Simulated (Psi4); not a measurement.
# PBE0/aug-cc-pVTZ run of GeS (germanium sulfide)

What is the energy change on altering one bond length of GeS (germanium sulfide) at PBE0/aug-cc-pVTZ? 

The results are computed with Psi4 1.11.

3 further runs of the same task are left out: 1 that didn't finish, 2 set aside as unsound or not needed.

### 1 The molecule

GeS has 2 atoms, charge 0, and is taken as a singlet. As SMILES, `[S+]#[Ge-]`. Geometry: the measured bond length.

Bond lengths: S1–Ge2 2.012 Å.

### 2 Energy and gradient at PBE0/aug-cc-pVTZ

File job.json:

```json
{
 "schema_name": "qcschema_input",
 "schema_version": 1,
 "molecule": {
  "schema_name": "qcschema_molecule",
  "schema_version": 2,
  "symbols": ["S", "Ge"],
  "geometry": [0.0, 0.0, 0.0, 0.0, 0.0, 3.80229148],
  "molecular_charge": 0,
  "molecular_multiplicity": 1,
  "fix_symmetry": "c1"
 },
 "driver": "gradient",
 "model": {
  "method": "pbe0",
  "basis": "aug-cc-pVTZ"
 },
 "keywords": {
  "reference": "rks",
  "puream": true,
  "e_convergence": 1e-09,
  "d_convergence": 1e-08,
  "scf_type": "pk",
  "dft_radial_points": 99,
  "dft_spherical_points": 590
 }
}
```

Command:

```bash
$ psi4 --qcschema job.json -n 1 --memory 1600MB
```

stdout:

```text
[...]
  Running in c1 symmetry.
[...]
  Nuclear repulsion =  134.655641918330787
[...]
  Multiplicity = 1
[...]
  Nalpha       = 24
  Nbeta        = 24
[...]
    Number of basis functions: 109
[...]
   @RKS iter   1: -2473.53040197382415   -2.22714e+00   2.03304e-02 DIIS/ADIIS
[...]
   @RKS iter  11: -2474.88188134652364   -4.54747e-12   1.40095e-09 DIIS
[...]
    Orbital Energies [Eh]
    ---------------------
    Doubly Occupied:
       1A   -399.144743     2A    -89.044720     3A    -49.961035
       4A    -44.442130     5A    -44.442130     6A    -44.439235
       7A     -8.002430     8A     -6.320507     9A     -5.935886
      10A     -5.935886    11A     -5.935818    12A     -4.476085
      13A     -4.476085    14A     -4.467503    15A     -1.273241
      16A     -1.273240    17A     -1.267649    18A     -1.266534
      19A     -1.266534    20A     -0.723090    21A     -0.468662
      22A     -0.293958    23A     -0.293958    24A     -0.292635
[...]
  @RKS Final Energy: -2474.88188134652364
   => Energetics <=
    Nuclear Repulsion Energy =            134.6556419183307867
    One-Electron Energy =               -3713.0132528176081905
    Two-Electron Energy =                1182.1763143855228009
    DFT Exchange-Correlation Energy =     -78.7005848327691382
    Empirical Dispersion Energy =           0.0000000000000000
    VV10 Nonlocal Energy =                  0.0000000000000000
    Total Energy =                      -2474.8818813465236417
[...]
 Multipole Moments:
 ------------------------------------------------------------------------------------
     Multipole            Electronic (a.u.)      Nuclear  (a.u.)        Total (a.u.)
 ------------------------------------------------------------------------------------
 L = 1.  Multiply by 2.5417464519 to convert [e a0] to [Debye]
 Dipole X            :          0.0000000            0.0000000            0.0000000
 Dipole Y            :          0.0000000            0.0000000            0.0000000
 Dipole Z            :          6.6006739           -5.7319003            0.8687735
 Magnitude           :                                                    0.8687735
[...]
  -Total Gradient:
     Atom            X                  Y                   Z
    ------   -----------------  -----------------  -----------------
       1       -0.000000000000    -0.000000000000     0.002150207564
       2        0.000000000000     0.000000000000    -0.002156177356
[...]
```

The result, in JSON:

```text
{
 "driver": "gradient",
 "model": {
  "method": "pbe0",
  "basis": "aug-cc-pVTZ"
 },
 "success": true,
 "return_result": [-1.4428390888962898e-13, -1.848179319080184e-13, 0.002150207564345308, 4.827876706454764e-13, 1.9327326909376076e-14, -0.0021561773556436348],
 "properties": {
  "calcinfo_nbasis": 109,
  "calcinfo_nmo": 109,
  "calcinfo_nalpha": 24,
  "calcinfo_nbeta": 24,
  "calcinfo_natom": 2,
  "nuclear_repulsion_energy": 134.6556419183308,
  "return_energy": -2474.8818813465236,
  "return_gradient": [-1.4428390888962898e-13, -1.848179319080184e-13, 0.002150207564345308, 4.827876706454764e-13, 1.9327326909376076e-14, -0.0021561773556436348],
  "scf_one_electron_energy": -3713.013252817608,
  "scf_two_electron_energy": 1182.1763143855228,
  "scf_xc_energy": -78.70058483276914,
  "scf_dipole_moment": [2.735950609351226e-11, 2.8842971746205864e-11, 0.8687735307389337],
  "scf_total_energy": -2474.8818813465236,
  "scf_total_gradient": [-1.4428390888962898e-13, -1.848179319080184e-13, 0.002150207564345308, 4.827876706454764e-13, 1.9327326909376076e-14, -0.0021561773556436348],
  "scf_iterations": 11
 }
}
```

Run time: 3.6 min. Hardware: 1 thread of Intel Xeon Platinum 8259CL at 2.50GHz (Skylake/Cascade Lake), shared host; peak memory 1.4 GiB.

### 3 The distorted shape: the energy at PBE0/aug-cc-pVTZ

File calc.py:

```python
import psi4

psi4.set_memory(1600000000)
psi4.set_num_threads(1)
psi4.set_output_file('output.dat', False)

mol = psi4.geometry("""
S      0.000000     0.000000    -1.006014
Ge     0.000000     0.000000     2.012086
symmetry c1
""")

psi4.set_options({
    'basis': 'aug-cc-pVTZ',
    'puream': True,
    'e_convergence': 1e-09,
    'd_convergence': 1e-08,
    'scf_type': 'pk',
    'dft_radial_points': 99,
    'dft_spherical_points': 590,
})

result, w = psi4.energy('pbe0', molecule=mol, return_wfn=True)
psi4.oeprop(w, 'DIPOLE', 'MAYER_INDICES', 'MULLIKEN_CHARGES', title='PBE0')
print(f'pbe0 energy: {result:.10f} Eh')
```

Command:

```bash
$ python calc.py
```

output.dat:

```text
[...]
  Running in c1 symmetry.
[...]
  Nuclear repulsion =   89.771290501653340
[...]
  Multiplicity = 1
[...]
  Nalpha       = 24
  Nbeta        = 24
[...]
    Number of basis functions: 109
[...]
   @RKS iter   1: -2473.41863519978551   -2.70398e+00   1.97015e-02 ADIIS/DIIS
[...]
   @RKS iter  13: -2474.72375610895688   -1.72804e-11   9.23010e-09 DIIS
[...]
    Orbital Energies [Eh]
    ---------------------
    Doubly Occupied:
       1A   -399.216513     2A    -89.045098     3A    -50.029700
       4A    -44.510611     5A    -44.510611     6A    -44.509089
       7A     -7.994509     8A     -6.386953     9A     -5.930847
      10A     -5.927143    11A     -5.927143    12A     -4.541287
      13A     -4.541287    14A     -4.535121    15A     -1.337434
      16A     -1.337433    17A     -1.332128    18A     -1.332128
      19A     -1.330384    20A     -0.636791    21A     -0.516172
      22A     -0.261995    23A     -0.232779    24A     -0.232779
[...]
  @RKS Final Energy: -2474.72375610895688
   => Energetics <=
    Nuclear Repulsion Energy =             89.7712905016533398
    One-Electron Energy =               -3621.6130468398077937
    Two-Electron Energy =                1135.6554420979618953
    DFT Exchange-Correlation Energy =     -78.5374418687644322
    Empirical Dispersion Energy =           0.0000000000000000
    VV10 Nonlocal Energy =                  0.0000000000000000
    Total Energy =                      -2474.7237561089568771
[...]
 Multipole Moments:
 ------------------------------------------------------------------------------------
     Multipole            Electronic (a.u.)      Nuclear  (a.u.)        Total (a.u.)
 ------------------------------------------------------------------------------------
 L = 1.  Multiply by 2.5417464519 to convert [e a0] to [Debye]
 Dipole X            :         -0.0000000            0.0000000           -0.0000000
 Dipole Y            :          0.0000000            0.0000000            0.0000000
 Dipole Z            :         10.9106003           -8.5977679            2.3128324
 Magnitude           :                                                    2.3128324
[...]
  Mulliken Charges: (a.u.)
   Center  Symbol    Alpha    Beta     Spin     Total
       1     S     8.23441  8.23441  0.00000 -0.46883
       2    GE    15.76559 15.76559  0.00000  0.46883
   Total alpha = 24.00000, Total beta = 24.00000, Total charge = -0.00000
  Mayer Bond Indices:
[...]
```

The script printed:

```text
pbe0 energy: -2474.7237561090 Eh
```

Wall time 64 s (1 thread of Intel Xeon Platinum 8259CL at 2.50GHz (Skylake/Cascade Lake), shared host); peak memory 1.4 GiB.

### 4 Summary of results

Level: PBE0/aug-cc-pVTZ.

```
                                                          quantity           value
                                         first shape: total energy  -2474.88188 Eh
                                        first shape: dipole moment          2.21 D
                                          first shape: HOMO energy        -7.96 eV
                                          first shape: LUMO energy        -2.42 eV
                                        first shape: HOMO–LUMO gap         5.54 eV
                             first shape: largest force on an atom      0.111 eV/Å
                                     distorted shape: total energy  -2474.72376 Eh
                                    distorted shape: dipole moment          5.88 D
                                      distorted shape: HOMO energy        -6.33 eV
                                      distorted shape: LUMO energy        -4.19 eV
                                    distorted shape: HOMO–LUMO gap         2.14 eV
energy change with the S1–Ge2 bond stretched from 2.012 to 3.018 Å        4.303 eV
```

In words: With the S1–Ge2 bond stretched from 2.012 to 3.018 Å the energy rises by 4.30 eV (99 kcal/mol). The first shape isn't relaxed at this level, so the change isn't measured from a minimum. A restricted reference can't describe the breaking bond well at this length.
